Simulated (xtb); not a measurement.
**B2N2H7Cl (SMILES Cl[BH-]1[NH2+][BH2-][NH2+]1) at GFN0-xTB**

Aim: the energy change on altering one bond length of B2N2H7Cl at GFN0-xTB, from 2 runs. 

The calculation is run with xtb 6.7.1.

13 further runs of the same task are left out: 13 set aside as unsound or not needed.

### Step 1. Starting point

B2N2H7Cl has 12 atoms, charge 0, and is taken as a singlet. SMILES: `Cl[BH-]1[NH2+][BH2-][NH2+]1`. The coordinates come from a GFN2-xTB relaxation.

Bond lengths: Cl1–B2 1.834 Å, B2–N3 1.571 Å, N3–B4 1.598 Å, B2–N5 1.571 Å, B4–N5 1.598 Å, B2–H6 1.181 Å, N3–H7 1.014 Å, N3–H8 1.012 Å, B4–H9 1.183 Å, B4–H10 1.183 Å, N5–H11 1.014 Å, N5–H12 1.012 Å. Some angles: Cl1–B2–N3 110.8°, Cl1–B2–N5 110.8°, N3–B2–N5 92.3°, B2–N3–B4 87.6°, N3–B4–N5 90.3°, B2–N5–B4 87.6°, Cl1–B2–H6 112.6°, N3–B2–H6 114.4°, N5–B2–H6 114.4°, B2–N3–H7 113.1°.

### Step 2. Energy and forces at GFN0-xTB

.CHRG reads:

```
0
```

.UHF reads:

```
0
```

start.xyz reads:

```xyz
12

Cl    -1.97783     1.36162     0.86891
B     -0.25511     0.75955     0.68368
N     -0.19940    -0.80819     0.76955
B      0.52868    -0.79358    -0.65304
N      0.17603     0.75530    -0.82716
H      0.49872     1.31378     1.40407
H     -1.11645    -1.23991     0.74585
H      0.31672    -1.20769     1.54338
H     -0.00404    -1.48318    -1.45308
H      1.69465    -0.94971    -0.53137
H     -0.59756     0.92127    -1.46108
H      0.93560     1.37072    -1.08972
```

Command:

```sh
xtb start.xyz --grad --gfn 0 > start.out
```

Output:

```text
* xtb version 6.7.1
[...]
          :  # basis functions                  40          :
[...]
          :  # electrons                        30          :
[...]
 Zeroth order Hamiltonian       ...        0 min,  0.000 sec ( 11.983%)
[...]
         ::                     SUMMARY                     ::
         :::::::::::::::::::::::::::::::::::::::::::::::::::::
         :: total energy             -16.814483470365 Eh    ::
         :: gradient norm              0.036071450628 Eh/a0 ::
         :: HOMO-LUMO gap              6.929099689456 eV    ::
         ::.................................................::
         :: H0 energy                -16.836847434551 Eh    ::
         :: repulsion energy           0.152153348047 Eh    ::
         :: electrostat energy        -0.077063236348 Eh    ::
         :: -> Gsolv                   0.000000000000 Eh    ::
         ::    -> Gsasa                0.000000000000 Eh    ::
         ::    -> Gshift               0.000000000000 Eh    ::
         :: dispersion energy         -0.003217759462 Eh    ::
         :: short-range corr.         -0.049508388051 Eh    ::
         :: add. restraining           0.000000000000 Eh    ::
         :: total charge              -0.000000000000 e     ::
         :::::::::::::::::::::::::::::::::::::::::::::::::::::
[...]
        15        2.0000           -0.4393565             -11.9555 (HOMO)
        16                         -0.1847168              -5.0264 (LUMO)
[...]
     #   Z          covCN         q      C6AA      α(0)
     1  17 Cl       0.828    -0.192   103.105    15.521
     2   5 B        3.637     0.053    33.094     9.241
     3   7 N        3.394    -0.648    35.735     8.951
     4   5 B        3.743    -0.065    35.507     9.516
     5   7 N        3.394    -0.648    35.736     8.951
     6   1 H        0.935     0.144     1.435     1.873
     7   1 H        0.860     0.290     0.742     1.350
     8   1 H        0.860     0.257     0.856     1.449
     9   1 H        0.934     0.128     1.548     1.946
    10   1 H        0.934     0.132     1.515     1.925
    11   1 H        0.860     0.290     0.742     1.350
    12   1 H        0.860     0.257     0.856     1.449
[...]
     #   Z sym  total        # sym  WBO       # sym  WBO       # sym  WBO
 ---------------------------------------------------------------------------
     1  17 Cl   0.771 --     2 B    0.700
     2   5 B    3.008 --     6 H    0.877     5 N    0.704     3 N    0.704
                             1 Cl   0.700
     3   7 N    3.331 --     8 H    0.959     7 H    0.958     2 B    0.704
                             4 B    0.685
     4   5 B    3.142 --    10 H    0.875     9 H    0.874     5 N    0.685
                             3 N    0.685
     5   7 N    3.332 --    12 H    0.959    11 H    0.958     2 B    0.704
                             4 B    0.685
     6   1 H    0.890 --     2 B    0.877
     7   1 H    0.979 --     3 N    0.958
     8   1 H    0.969 --     3 N    0.959
     9   1 H    0.875 --     4 B    0.874
[...]
          | TOTAL ENERGY              -16.814483470365 Eh   |
          | GRADIENT NORM               0.036071450628 Eh/α |
          | HOMO-LUMO GAP               6.929099689456 eV   |
           -------------------------------------------------
[...]
```

Standard error:

```text
normal termination of xtb
```

Run time: 0.042 s. Hardware: 1 thread of Intel Xeon Platinum 8259CL at 2.50GHz (Skylake/Cascade Lake), shared host.

### Step 3. The distorted shape

in.coord reads:

```
$coord angs
    -2.5608360     1.4396880     0.8080730  Cl
    -0.8381160     0.8376180     0.6228430  B
    -0.7824060    -0.7301220     0.7087130  N
    -0.0543260    -0.7155120    -0.7138770  B
    -0.4069760     0.8333680    -0.8879970  N
    -0.0842860     1.3918480     1.3432330  H
    -1.6994560    -1.1618420     0.6850130  H
    -0.2662860    -1.1296220     1.4825430  H
    -0.5870460    -1.4051120    -1.5139170  H
     1.6946500    -0.9497100    -0.5313700  H
    -1.1805660     0.9993380    -1.5219170  H
     0.3525940     1.4487880    -1.1505570  H
$end
```

Command:

```sh
xtb in.coord --gfn 0 --grad -P 1 | tee run.log
```

Output (excerpt; [...] marks lines left out):

```text
* xtb version 6.7.1
[...]
          :  # basis functions                  40          :
[...]
          :  # electrons                        30          :
[...]
 Zeroth order Hamiltonian       ...        0 min,  0.000 sec ( 12.361%)
[...]
         ::                     SUMMARY                     ::
         :::::::::::::::::::::::::::::::::::::::::::::::::::::
         :: total energy             -16.781710693305 Eh    ::
         :: gradient norm              0.069617474409 Eh/a0 ::
         :: HOMO-LUMO gap              6.209391932122 eV    ::
         ::.................................................::
         :: H0 energy                -16.793290888463 Eh    ::
         :: repulsion energy           0.139031544596 Eh    ::
         :: electrostat energy        -0.074055764096 Eh    ::
         :: -> Gsolv                   0.000000000000 Eh    ::
         ::    -> Gsasa                0.000000000000 Eh    ::
         ::    -> Gshift               0.000000000000 Eh    ::
         :: dispersion energy         -0.003425801898 Eh    ::
         :: short-range corr.         -0.049969783443 Eh    ::
         :: add. restraining           0.000000000000 Eh    ::
         :: total charge               0.000000000000 e     ::
         :::::::::::::::::::::::::::::::::::::::::::::::::::::
[...]
        15        2.0000           -0.4398115             -11.9679 (HOMO)
        16                         -0.2116205              -5.7585 (LUMO)
[...]
          | TOTAL ENERGY              -16.781710693305 Eh   |
          | GRADIENT NORM               0.069617474409 Eh/α |
          | HOMO-LUMO GAP               6.209391932122 eV   |
           -------------------------------------------------
[...]
```

Standard error:

```text
normal termination of xtb
```

Wall time 0.043 s (1 thread of Intel Xeon Platinum 8259CL at 2.50GHz (Skylake/Cascade Lake), shared host).

### Step 4. Outcome

Level: GFN0-xTB.

```
                                                          quantity         value
                                         first shape: total energy  -16.81448 Eh
                                        first shape: dipole moment        2.02 D
                                          first shape: HOMO energy     -11.96 eV
                                          first shape: LUMO energy      -5.03 eV
                                        first shape: HOMO–LUMO gap       6.93 eV
                                    first shape: dispersion energy  -8.45 kJ/mol
                             first shape: largest force on an atom    1.631 eV/Å
                       first shape: mean polarisability (D4 model)    63.5 bohr³
                                     distorted shape: total energy  -16.78171 Eh
                                    distorted shape: dipole moment        2.03 D
                                      distorted shape: HOMO energy     -11.97 eV
                                      distorted shape: LUMO energy      -5.76 eV
                                    distorted shape: HOMO–LUMO gap       6.21 eV
                                distorted shape: dispersion energy  -8.99 kJ/mol
                         distorted shape: largest force on an atom    2.349 eV/Å
                   distorted shape: mean polarisability (D4 model)    66.4 bohr³
energy change with the B4–H10 bond stretched from 1.183 to 1.774 Å      0.892 eV
```

What this shows: With the B4–H10 bond stretched from 1.183 to 1.774 Å the energy rises by 0.89 eV (86.0 kJ/mol). The first shape isn't relaxed at this level, so the change isn't measured from a minimum. The largest force (first shape) is 1.63 eV/Å: the shape isn't a stationary point for this species at this level.
